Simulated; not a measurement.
# interstitial Li in Ti: molecular dynamics, part 2 of 2

The plan is to see whether the interstitial stays in its void or moves on. The start is relaxed first. Runs: 100 steps of 1 fs under a Langevin thermostat at 900 K; 140 steps of 1.5 fs under a Langevin thermostat at 1260 K. The host cell (hcp) has 12 atoms; the extra atom is the last.

DFT PBE, plane waves, PAW, scalar-relativistic, no spin polarisation. Earlier steps stand in the parts before.

### 7 Snapshots as a file

Extended XYZ, with forces in eV/Å:

```xyz
13
Lattice="5.900 0.000 0.000 -4.425 7.664 0.000 0.000 0.000 4.685" Properties=species:S:1:pos:R:3:forces:R:3 pbc="T T T" time_fs=12.0 T=532 dE=0.2401
Ti    0.001   -0.020    0.077    0.225    0.125    0.187
Ti    0.028    1.456    2.466   -0.268   -0.057   -0.289
Ti   -1.561    2.387   -0.258   -1.132   -0.176   -0.284
Ti   -1.627    4.297    2.622   -0.188    0.671   -0.004
Ti   -3.041    5.107    0.299    0.447   -0.394    0.223
Ti   -2.953    6.824    2.592    0.167   -0.404   -0.478
Ti    3.039    0.021   -0.145   -0.416    0.331   -0.079
Ti    2.954    1.811    2.026   -0.080   -0.243    0.121
Ti    1.592    2.361   -0.315    1.091   -0.092   -0.069
Ti    1.577    4.426    2.626   -0.036   -0.085    0.177
Ti   -0.078    5.416   -0.122   -0.004   -0.066   -0.266
Ti   -0.035    6.809    2.215    0.025    0.008    0.354
Li    0.036    3.401    0.990    0.170    0.380    0.408
13
Lattice="5.900 0.000 0.000 -4.425 7.664 0.000 0.000 0.000 4.685" Properties=species:S:1:pos:R:3:forces:R:3 pbc="T T T" time_fs=25.0 T=386 dE=0.5852
Ti   -0.029   -0.024    0.050    0.408    0.142    0.289
Ti    0.013    1.518    2.449   -0.297   -0.599   -0.580
Ti   -1.528    2.365   -0.236   -1.292    0.177   -0.312
Ti   -1.597    4.237    2.590   -0.510    0.992    0.307
Ti   -3.087    5.164    0.274    0.579   -0.788    0.505
Ti   -2.924    6.803    2.668    0.219   -0.177   -0.901
Ti    3.098    0.018   -0.126   -0.824    0.493   -0.071
Ti    2.956    1.867    1.987   -0.238   -0.494    0.463
Ti    1.545    2.336   -0.339    1.352   -0.046   -0.061
Ti    1.552    4.446    2.623    0.227   -0.057    0.308
Ti   -0.141    5.426   -0.113    0.063    0.028   -0.493
Ti   -0.008    6.784    2.228    0.046    0.164    0.364
Li    0.076    3.485    0.989    0.268    0.165    0.182
13
Lattice="5.900 0.000 0.000 -4.425 7.664 0.000 0.000 0.000 4.685" Properties=species:S:1:pos:R:3:forces:R:3 pbc="T T T" time_fs=38.0 T=532 dE=0.9239
Ti   -0.051   -0.023    0.052    0.525    0.180    0.183
Ti   -0.018    1.604    2.410   -0.099   -1.257   -0.268
Ti   -1.548    2.354   -0.222   -0.851    0.582   -0.389
Ti   -1.556    4.233    2.537   -0.972    0.920    0.844
Ti   -3.067    5.201    0.272    0.204   -1.052    0.676
Ti   -2.883    6.762    2.736    0.079    0.199   -1.348
Ti    3.103    0.011   -0.110   -0.758    0.639    0.073
Ti    2.967    1.899    1.964   -0.402   -0.534    0.719
Ti    1.546    2.288   -0.347    0.874    0.342   -0.066
Ti    1.500    4.475    2.633    0.892   -0.056    0.698
Ti   -0.230    5.455   -0.083    0.298   -0.088   -0.749
Ti    0.071    6.775    2.258   -0.258    0.380    0.315
Li    0.107    3.569    1.052    0.469   -0.256   -0.687
13
Lattice="5.900 0.000 0.000 -4.425 7.664 0.000 0.000 0.000 4.685" Properties=species:S:1:pos:R:3:forces:R:3 pbc="T T T" time_fs=50.0 T=557 dE=0.9811
Ti   -0.056    0.004    0.042    0.599   -0.128    0.050
Ti   -0.071    1.633    2.360    0.240   -1.091    0.159
Ti   -1.583    2.351   -0.203   -0.319    1.017   -0.604
Ti   -1.581    4.278    2.502   -0.591    0.194    0.773
Ti   -3.010    5.202    0.246   -0.419   -1.068    0.864
Ti   -2.814    6.722    2.739   -0.353    0.675   -1.447
Ti    3.062    0.031   -0.079   -0.365    0.460    0.010
Ti    2.981    1.862    1.968   -0.608   -0.296    1.020
Ti    1.563    2.263   -0.335    0.487    0.466   -0.418
Ti    1.449    4.527    2.666    1.275   -0.309    0.743
Ti   -0.281    5.481   -0.081    0.398   -0.015   -0.716
Ti    0.122    6.791    2.269   -0.561    0.501    0.302
Li    0.210    3.622    1.020    0.217   -0.405   -0.736
13
Lattice="5.900 0.000 0.000 -4.425 7.664 0.000 0.000 0.000 4.685" Properties=species:S:1:pos:R:3:forces:R:3 pbc="T T T" time_fs=62.0 T=823 dE=0.9197
Ti   -0.040    0.021    0.045    0.507   -0.503   -0.191
Ti   -0.080    1.622    2.313    0.431   -0.424    0.423
Ti   -1.611    2.360   -0.205   -0.041    1.037   -0.546
Ti   -1.639    4.324    2.461    0.238   -0.752    0.530
Ti   -2.974    5.163    0.233   -0.857   -0.783    0.563
Ti   -2.738    6.688    2.682   -0.771    1.146   -0.942
Ti    3.014    0.062   -0.031    0.024    0.006   -0.162
Ti    2.972    1.795    2.030   -0.557   -0.009    0.814
Ti    1.585    2.246   -0.307    0.556    0.275   -0.799
Ti    1.417    4.569    2.707    0.972   -0.795    0.172
Ti   -0.322    5.467   -0.100    0.290    0.615   -0.554
Ti    0.136    6.828    2.280   -0.667    0.451    0.359
Li    0.321    3.636    0.807   -0.127   -0.263    0.332
13
Lattice="5.900 0.000 0.000 -4.425 7.664 0.000 0.000 0.000 4.685" Properties=species:S:1:pos:R:3:forces:R:3 pbc="T T T" time_fs=75.0 T=846 dE=1.1840
Ti    0.034   -0.016    0.040    0.096   -0.438   -0.377
Ti   -0.063    1.600    2.266    0.514    0.051    0.584
Ti   -1.599    2.395   -0.259   -0.030    0.363   -0.002
Ti   -1.702    4.366    2.465    0.769   -1.516    0.109
Ti   -2.950    5.101    0.226   -1.169   -0.421    0.230
Ti   -2.660    6.673    2.562   -1.156    1.331   -0.166
Ti    2.970    0.101    0.015    0.724   -0.611   -0.198
Ti    2.912    1.748    2.131   -0.101    0.202   -0.112
Ti    1.677    2.236   -0.289    0.436    0.235   -0.665
Ti    1.396    4.580    2.772    0.559   -0.963   -0.901
Ti   -0.377    5.434   -0.125    0.332    1.164   -0.078
Ti    0.144    6.865    2.303   -0.570    0.419    0.259
Li    0.369    3.554    0.577   -0.405    0.185    1.315
13
Lattice="5.900 0.000 0.000 -4.425 7.664 0.000 0.000 0.000 4.685" Properties=species:S:1:pos:R:3:forces:R:3 pbc="T T T" time_fs=88.0 T=735 dE=1.4855
Ti    0.097   -0.066    0.056   -0.182   -0.172   -0.485
Ti    0.003    1.582    2.236    0.247    0.165    0.808
Ti   -1.593    2.432   -0.295    0.642   -0.038    0.379
Ti   -1.745    4.380    2.464    0.899   -1.841   -0.104
Ti   -2.968    5.059    0.223   -1.228   -0.261    0.080
Ti   -2.580    6.685    2.433   -1.639    1.084    0.262
Ti    2.966    0.106    0.041    1.176   -0.902   -0.104
Ti    2.880    1.689    2.245    0.369    0.309   -1.344
Ti    1.808    2.240   -0.278   -0.591    0.617    0.195
Ti    1.381    4.519    2.811    0.272   -0.536   -1.185
Ti   -0.417    5.422   -0.140    0.474    1.071    0.225
Ti    0.123    6.915    2.317   -0.024    0.165    0.203
Li    0.399    3.483    0.565   -0.416    0.339    1.073
13
Lattice="5.900 0.000 0.000 -4.425 7.664 0.000 0.000 0.000 4.685" Properties=species:S:1:pos:R:3:forces:R:3 pbc="T T T" time_fs=100.0 T=1025 dE=1.2738
Ti    0.159   -0.112    0.061   -0.367    0.125   -0.399
Ti    0.060    1.544    2.250    0.063    0.024    0.774
Ti   -1.524    2.454   -0.314    0.984   -0.171    0.605
Ti   -1.733    4.328    2.444    0.513   -1.143    0.033
Ti   -3.004    5.011    0.244   -0.894   -0.168   -0.189
Ti   -2.579    6.729    2.355   -1.456    0.333    0.518
Ti    3.002    0.098    0.070    1.260   -0.753   -0.280
Ti    2.877    1.659    2.309    0.580    0.427   -1.861
Ti    1.896    2.252   -0.244   -1.586    1.046    0.846
Ti    1.371    4.428    2.802    0.369    0.020   -0.222
Ti   -0.426    5.454   -0.156    0.408    0.497    0.320
Ti    0.117    6.974    2.352    0.260   -0.355   -0.029
Li    0.402    3.537    0.803   -0.134    0.118   -0.116
```

On run 1: Against a set 900 K the second half averages 788 K with a spread of 129 K (in equilibrium 13 atoms would scatter by about 204 K, over a far longer run). No atom gets farther than 0.72 Å from its start, with the drift of the whole removed, against a typical distance of 2.4 Å between sites at the start. The interstitial Li13 strays up to 0.73 Å from where this run began and ends 0.52 Å from it (the host's drift taken out), so it has kept its site.

### 8 Run 2

140 steps of 1.5 fs under a Langevin thermostat at 1260 K, starting from the last frame of an earlier run, with new velocities.

File input.yaml:

```yaml
accuracy: low
crystal:
  lattice:
    - [5.9, 0.0, 0.0]
    - [-4.425, 7.664325, 0.0]
    - [0.0, 0.0, 4.6846]
  atoms:
    - { symbol: Ti, position: [0.01591068, -0.01460174, 0.01293192] }
    - { symbol: Ti, position: [0.16118393, 0.20141877, 0.48037891] }
    - { symbol: Ti, position: [-0.01814729, 0.32017012, -0.06708908] }
    - { symbol: Ti, position: [0.12979633, 0.56464351, 0.52179436] }
    - { symbol: Ti, position: [-0.01884458, 0.65381269, 0.05204783] }
    - { symbol: Ti, position: [0.22123196, 0.87790518, 0.50275576] }
    - { symbol: Ti, position: [0.51835813, 0.0127797, 0.0149358] }
    - { symbol: Ti, position: [0.65005402, 0.21652824, 0.49286648] }
    - { symbol: Ti, position: [0.54170742, 0.29380101, -0.05202182] }
    - { symbol: Ti, position: [0.66565777, 0.57778335, 0.59821977] }
    - { symbol: Ti, position: [0.46151626, 0.71156432, -0.03323562] }
    - { symbol: Ti, position: [0.70223195, 0.90992556, 0.5021378] }
    - { symbol: Li, position: [0.41433874, 0.46152753, 0.17150586] }
basis:
  ecutwfc: 420.0
kpoints:
  mp_grid: { grid: [3, 2, 4] }
hamiltonian:
  xc: pbe
scf:
  occupations: { method: fermi_dirac, width: 0.05 }
  lower_state_search: "off"
md:
  timestep: 1.5
  n_steps: 140
  ensemble: nvt_langevin
  temperature: 1260.0
  initial_velocities: maxwell_boltzmann
  seed: 39918
  friction: 0.02
```

Launch:

```bash
$ dft run input.yaml --threads 2 --pin off --max-ram 5120MiB --backend cpu --events-out ev --progress --plain --runs-dir out
```

Log, cut to the lines that bear on the results:

```text
Warning: md: disabling space-group detection — thermal motion breaks the input geometry's symmetry, so no spatial operation reduces the k-mesh or symmetrises the density; time reversal is kept, so that k and −k are solved as one point where they differ and the mesh holds both, and exact [...]
Warning: RAYON_NUM_THREADS=2 ignored (pool sized by the plan → 2); use --threads N
[...]
Pseudopotentials: kind: paw
Pseudopotential: Ti, paw, valence charge 12, recommended cutoff 420 eV (normal), Ti.paw
Pseudopotential: Li, paw, valence charge 3, recommended cutoff 420 eV (normal), Li.paw
[...]
md step    18: t =    27.00 fs  T =  1019.6 K  F+E_penalty+E_count = -30196.49750818 eV  E_kin = 1.713306 eV  (6 SCF iters)
[...]
md step    27: t =    40.50 fs  T =   563.2 K  F+E_penalty+E_count = -30195.96262656 eV  E_kin = 0.946381 eV  (6 SCF iters)
[...]
md step    36: t =    54.00 fs  T =   966.8 K  F+E_penalty+E_count = -30196.29832751 eV  E_kin = 1.624557 eV  (6 SCF iters)
md step    37: t =    55.50 fs  T =   986.6 K  F+E_penalty+E_count = -30196.35503951 eV  E_kin = 1.657807 eV  (6 SCF iters)
md step    38: t =    57.00 fs  T =   950.6 K  F+E_penalty+E_count = -30196.39561888 eV  E_kin = 1.597443 eV  (6 SCF iters)
```

### 9 The log goes on: dynamics from the last frame of the run before

Output, continued, cut to the lines that bear on the results:

```text
md step    39: t =    58.50 fs  T =   997.7 K  F+E_penalty+E_count = -30196.41246576 eV  E_kin = 1.676583 eV  (6 SCF iters)
[...]
md step    62: t =    93.00 fs  T =   658.8 K  F+E_penalty+E_count = -30196.69217076 eV  E_kin = 1.107031 eV  (6 SCF iters)
[...]
md step    85: t =   127.50 fs  T =   569.6 K  F+E_penalty+E_count = -30196.77384459 eV  E_kin = 0.957209 eV  (6 SCF iters)
[...]
  atom   3  Ti     0.04353867     1.44054159     0.42351201
  atom   4  Ti    -1.19217445     0.07365317     0.79723057
  atom   5  Ti     0.67408487     0.51336010     0.03619831
  atom   6  Ti     0.32416779     0.45452311    -0.08997884
  atom   7  Ti    -0.86752813    -1.87283406    -0.41870968
  atom   8  Ti    -0.65548446     1.18822270     1.09600271
[...]
--- MD trajectory: 140 steps, t = 0.0 → 210.0 fs ---
  final state: T = 894.8 K   F+E_penalty+E_count = -30196.73641295 eV   E_kin = 1.503635 eV
```

Run time: 27 min. Hardware: 2 threads of AMD EPYC 7R43 (Zen 3), shared host; peak memory 0.81 GiB.

### 10 Frames and traces

One step in 6; energies are changes from step 0; msd is the mean square displacement from the start, the centre of mass held:

```csv
time (fs),T (K),potential energy change (meV/atom),msd Li (Å²),msd Ti (Å²)
0.0,1163,0.0,0.000,0.000
9.0,1149,-8.5,0.017,0.005
18.0,1024,10.1,0.055,0.018
27.0,1020,36.6,0.165,0.034
36.0,790,70.0,0.385,0.050
45.0,536,74.5,0.403,0.056
54.0,967,52.0,0.266,0.055
63.0,1097,41.5,0.153,0.056
72.0,836,24.8,0.139,0.056
81.0,988,9.1,0.143,0.057
90.0,677,19.0,0.160,0.060
99.0,781,22.7,0.143,0.061
108.0,858,19.6,0.103,0.058
117.0,905,18.1,0.062,0.055
126.0,657,17.0,0.069,0.052
135.0,768,0.2,0.076,0.050
144.0,834,-1.6,0.132,0.049
153.0,529,-4.1,0.129,0.052
162.0,865,-17.4,0.118,0.056
171.0,1008,-22.9,0.158,0.061
180.0,608,-7.0,0.303,0.074
189.0,907,3.7,0.305,0.087
198.0,921,8.8,0.298,0.099
207.0,898,16.0,0.341,0.110
210.0,895,18.3,0.358,0.113
```

time (fs), T (K) and a bar:
```
      0.0       1163 ############################
      9.0       1149 ###########################
     18.0       1024 ######################
     27.0       1020 ######################
     36.0        790 ###########
     45.0        536 
     55.5        987 ####################
     64.5       1036 ######################
     73.5        985 ####################
     82.5        964 ###################
     91.5        713 ########
    100.5        676 ######
    109.5        926 #################
    118.5        976 ####################
    127.5        570 #
    136.5        864 ###############
    145.5        813 ############
    154.5        653 #####
    165.0        945 ##################
    174.0        950 ##################
    183.0        695 #######
    192.0        968 ###################
    201.0       1210 ##############################
    210.0        895 ################
```

### 11 Frames from the trajectory

Positions (Å) and forces (eV/Å):

```xyz
13
Lattice="5.900 0.000 0.000 -4.425 7.664 0.000 0.000 0.000 4.685" Properties=species:S:1:pos:R:3:forces:R:3 pbc="T T T" time_fs=27.0 T=1020 dE=0.4762
Ti    0.077   -0.062   -0.094    0.490   -0.119    1.060
Ti    0.096    1.560    2.404    0.603    0.688   -0.997
Ti   -1.411    2.469   -0.340   -0.230   -0.369    1.006
Ti   -1.665    4.297    2.442   -0.009   -0.770   -0.511
Ti   -3.136    4.883    0.172    0.842    1.161    0.905
Ti   -2.648    6.639    2.333   -0.735    0.510    0.847
Ti    2.993   -0.119    0.184    0.098    1.589   -1.209
Ti    2.964    1.718    2.127    0.267    0.324    0.816
Ti    1.693    2.396   -0.078    0.396   -1.384   -1.198
Ti    1.353    4.554    2.914    0.364   -1.130   -0.840
Ti   -0.455    5.591   -0.202   -0.634   -0.143    0.510
Ti    0.298    6.973    2.433   -0.865    0.053   -1.173
Li    0.433    3.953    0.838   -0.588   -0.409    0.783
13
Lattice="5.900 0.000 0.000 -4.425 7.664 0.000 0.000 0.000 4.685" Properties=species:S:1:pos:R:3:forces:R:3 pbc="T T T" time_fs=52.5 T=946 dE=0.7326
Ti    0.078   -0.081   -0.213    0.786    0.182    1.710
Ti    0.062    1.607    2.342    0.659    0.071   -0.763
Ti   -1.412    2.439   -0.294   -0.776   -0.672    0.335
Ti   -1.588    4.210    2.494   -1.384    0.371    1.119
Ti   -3.145    4.871    0.378    0.185    0.251   -0.293
Ti   -2.732    6.584    2.274    0.244    1.147    1.071
Ti    3.031   -0.130    0.127   -0.298    1.775   -0.853
Ti    2.974    1.794    2.059    0.083   -0.123    0.857
Ti    1.590    2.426   -0.093    0.197   -0.696   -0.925
Ti    1.371    4.589    2.919    0.790   -1.151   -0.357
Ti   -0.399    5.633   -0.157   -0.208   -0.770    0.717
Ti    0.298    7.002    2.454   -1.272   -0.193   -1.985
Li    0.005    3.850    1.061    0.993   -0.193   -0.633
13
Lattice="5.900 0.000 0.000 -4.425 7.664 0.000 0.000 0.000 4.685" Properties=species:S:1:pos:R:3:forces:R:3 pbc="T T T" time_fs=78.0 T=1102 dE=0.1494
Ti    0.161   -0.050   -0.243    0.030    0.139    0.429
Ti    0.015    1.679    2.107    0.179   -0.386    0.603
Ti   -1.594    2.419   -0.346    0.120   -0.691    1.016
Ti   -1.487    4.160    2.578   -0.594    1.222    0.106
Ti   -3.108    4.874    0.492    0.235    0.430   -0.996
Ti   -2.695    6.754    2.283   -0.272    0.325    0.739
Ti    3.102   -0.002    0.070   -0.386    1.446   -0.732
Ti    2.954    1.845    2.103   -0.253   -0.276    0.414
Ti    1.623    2.391   -0.073    0.501   -0.740   -1.717
Ti    1.411    4.580    2.794    0.346   -1.011    0.351
Ti   -0.317    5.722   -0.045    0.203   -1.121   -0.374
Ti    0.138    6.962    2.295    0.058    0.229    0.015
Li    0.080    3.731    0.690   -0.167    0.436    0.146
13
Lattice="5.900 0.000 0.000 -4.425 7.664 0.000 0.000 0.000 4.685" Properties=species:S:1:pos:R:3:forces:R:3 pbc="T T T" time_fs=105.0 T=827 dE=0.2675
Ti    0.308    0.008   -0.290   -0.973   -0.548    0.548
Ti    0.065    1.628    2.128   -0.601    0.435    0.383
Ti   -1.707    2.436   -0.392    1.611    0.027    1.135
Ti   -1.534    4.250    2.572    0.106    0.871    0.043
Ti   -3.001    4.869    0.431   -0.085    0.915   -0.745
Ti   -2.616    6.975    2.225   -1.046   -1.078    0.101
Ti    3.145    0.169   -0.126   -0.004    0.319   -0.107
Ti    2.860    1.819    2.092    0.292    0.453    0.010
Ti    1.676    2.354   -0.152   -0.367   -0.022   -1.387
Ti    1.525    4.511    2.704   -0.275   -0.219    0.481
Ti   -0.312    5.772   -0.006    0.463   -0.760   -1.223
Ti   -0.030    6.968    2.234    1.327    0.202    0.407
Li    0.159    3.807    0.591   -0.446   -0.595    0.355
13
Lattice="5.900 0.000 0.000 -4.425 7.664 0.000 0.000 0.000 4.685" Properties=species:S:1:pos:R:3:forces:R:3 pbc="T T T" time_fs=132.0 T=683 dE=0.0847
Ti    0.397   -0.100   -0.209   -1.065    0.149    0.192
Ti   -0.007    1.589    2.213   -0.617    0.114    0.313
Ti   -1.670    2.527   -0.384    0.706   -0.580    0.616
Ti   -1.620    4.335    2.585    0.320    0.545   -0.755
Ti   -2.921    4.988    0.223   -0.274    0.436    0.565
Ti   -2.575    7.033    2.158   -1.683   -1.513    0.151
Ti    3.204    0.262   -0.237    0.419   -0.585    0.410
Ti    2.750    1.793    2.072    0.899    1.059   -0.827
Ti    1.680    2.305   -0.332   -0.429    0.498    0.011
Ti    1.530    4.450    2.690   -0.294    0.440   -0.442
Ti   -0.210    5.728   -0.186    0.374   -1.176    0.404
Ti   -0.079    7.010    2.240    1.806   -0.063   -0.898
Li    0.162    3.586    0.666   -0.162    0.675    0.260
13
Lattice="5.900 0.000 0.000 -4.425 7.664 0.000 0.000 0.000 4.685" Properties=species:S:1:pos:R:3:forces:R:3 pbc="T T T" time_fs=157.5 T=852 dE=-0.1254
Ti    0.286   -0.042   -0.089   -0.786    0.018   -0.079
Ti   -0.215    1.578    2.315    0.472    0.011   -0.682
Ti   -1.692    2.530   -0.416    0.575    0.112    0.779
Ti   -1.612    4.467    2.503   -0.231   -0.701    0.032
Ti   -2.985    5.048    0.180   -0.076   -0.038    0.462
Ti   -2.583    6.875    2.135   -1.863    0.519    0.520
Ti    3.155    0.219   -0.243    0.229   -0.623    0.156
Ti    2.696    1.901    1.998    0.501   -0.143   -1.339
Ti    1.598    2.319   -0.513   -0.859    0.617    1.601
Ti    1.452    4.494    2.716    0.794    0.760   -0.780
Ti   -0.105    5.586   -0.195   -0.404    0.701    0.407
Ti   -0.058    6.945    2.236    1.374    0.014   -0.856
Li    0.108    3.754    0.878    0.273   -1.249   -0.220
13
Lattice="5.900 0.000 0.000 -4.425 7.664 0.000 0.000 0.000 4.685" Properties=species:S:1:pos:R:3:forces:R:3 pbc="T T T" time_fs=183.0 T=695 dE=-0.0492
Ti    0.249   -0.007   -0.095   -0.652    0.100   -0.286
Ti   -0.341    1.633    2.370    0.338   -1.411    0.117
Ti   -1.684    2.562   -0.367   -0.234    0.438    0.228
Ti   -1.706    4.480    2.458    0.304   -0.736    0.206
Ti   -3.093    5.041    0.243    0.069   -0.463   -0.582
Ti   -2.724    6.773    2.055   -0.426    1.653    0.961
Ti    3.174    0.170   -0.282   -0.160   -0.473   -0.175
Ti    2.703    1.869    1.859    0.029   -0.039    0.621
Ti    1.523    2.361   -0.429    0.891    0.210   -0.947
Ti    1.302    4.643    2.705    1.496   -0.614   -0.286
Ti   -0.038    5.462   -0.085   -1.204    0.144    0.473
Ti    0.093    6.925    2.175   -0.267    0.154   -0.063
Li    0.242    3.268    1.109   -0.183    1.036   -0.266
13
Lattice="5.900 0.000 0.000 -4.425 7.664 0.000 0.000 0.000 4.685" Properties=species:S:1:pos:R:3:forces:R:3 pbc="T T T" time_fs=210.0 T=895 dE=0.2373
Ti    0.155   -0.114   -0.252   -0.058    0.288    0.240
Ti   -0.407    1.614    2.289    1.112   -1.112   -0.371
Ti   -1.685    2.532   -0.389    0.043    1.440    0.423
Ti   -1.595    4.522    2.493   -1.192    0.074    0.797
Ti   -3.239    4.901    0.300    0.674    0.513    0.036
Ti   -2.836    6.948    2.107    0.324    0.455   -0.090
Ti    3.207    0.340   -0.303   -0.868   -1.873   -0.419
Ti    2.792    1.810    1.810   -0.655    1.188    1.096
Ti    1.428    2.462   -0.419    0.220   -0.274   -0.978
Ti    1.392    4.881    2.763    1.171   -1.167   -0.047
Ti   -0.139    5.426    0.011   -1.054    1.240   -0.650
Ti    0.010    6.931    2.171   -0.336    0.100    0.009
Li    0.113    3.603    1.242    0.619   -0.872   -0.047
```

On run 2: Against a set 1260 K the second half averages 845 K with a spread of 133 K (in equilibrium 13 atoms would scatter by about 285 K, over a far longer run). In 210 fs the run doesn't reach equilibrium. The farthest move is 0.66 Å, against a mean nearest distance of 2.5 Å at the start: no atom has changed site so far. The interstitial Li13 strays up to 0.67 Å from where this run began and ends 0.61 Å from it (the host's drift taken out), so it has kept its site.

### 12 What came out

The summary covers parts 1 to 2.

| quantity | value |
| --- | --- |
| relaxation of the start | 6 moves, 3.067 eV lower |
| run 1: length | 100 steps of 1 fs |
| run 1: temperature, first and last step | 831 and 1025 K |
| run 1: temperature, second half | mean 788 K, from 533 to 1025 K |
| run 1: potential energy, second half | +91 meV/atom from this run's first step |
| run 1: mean square displacement, second half | Li 0.353, Ti 0.052 Å² |
| run 2: length | 140 steps of 1.5 fs |
| run 2: temperature, first and last step | 1163 and 895 K |
| run 2: temperature, second half | mean 845 K, from 529 to 1210 K |
| run 2: potential energy, second half | +2 meV/atom from this run's first step |
| run 2: mean square displacement, second half | Li 0.174, Ti 0.067 Å² |

What this shows: Mean temperatures of the second halves: 788 K, 845 K. In the last run: the interstitial Li13 strays up to 0.67 Å from where this run began and ends 0.61 Å from it (the host's drift taken out), so it has kept its site. 210 fs on 13 atoms is far too short and small for converged averages. Accuracy level and mesh were kept low to afford the steps.
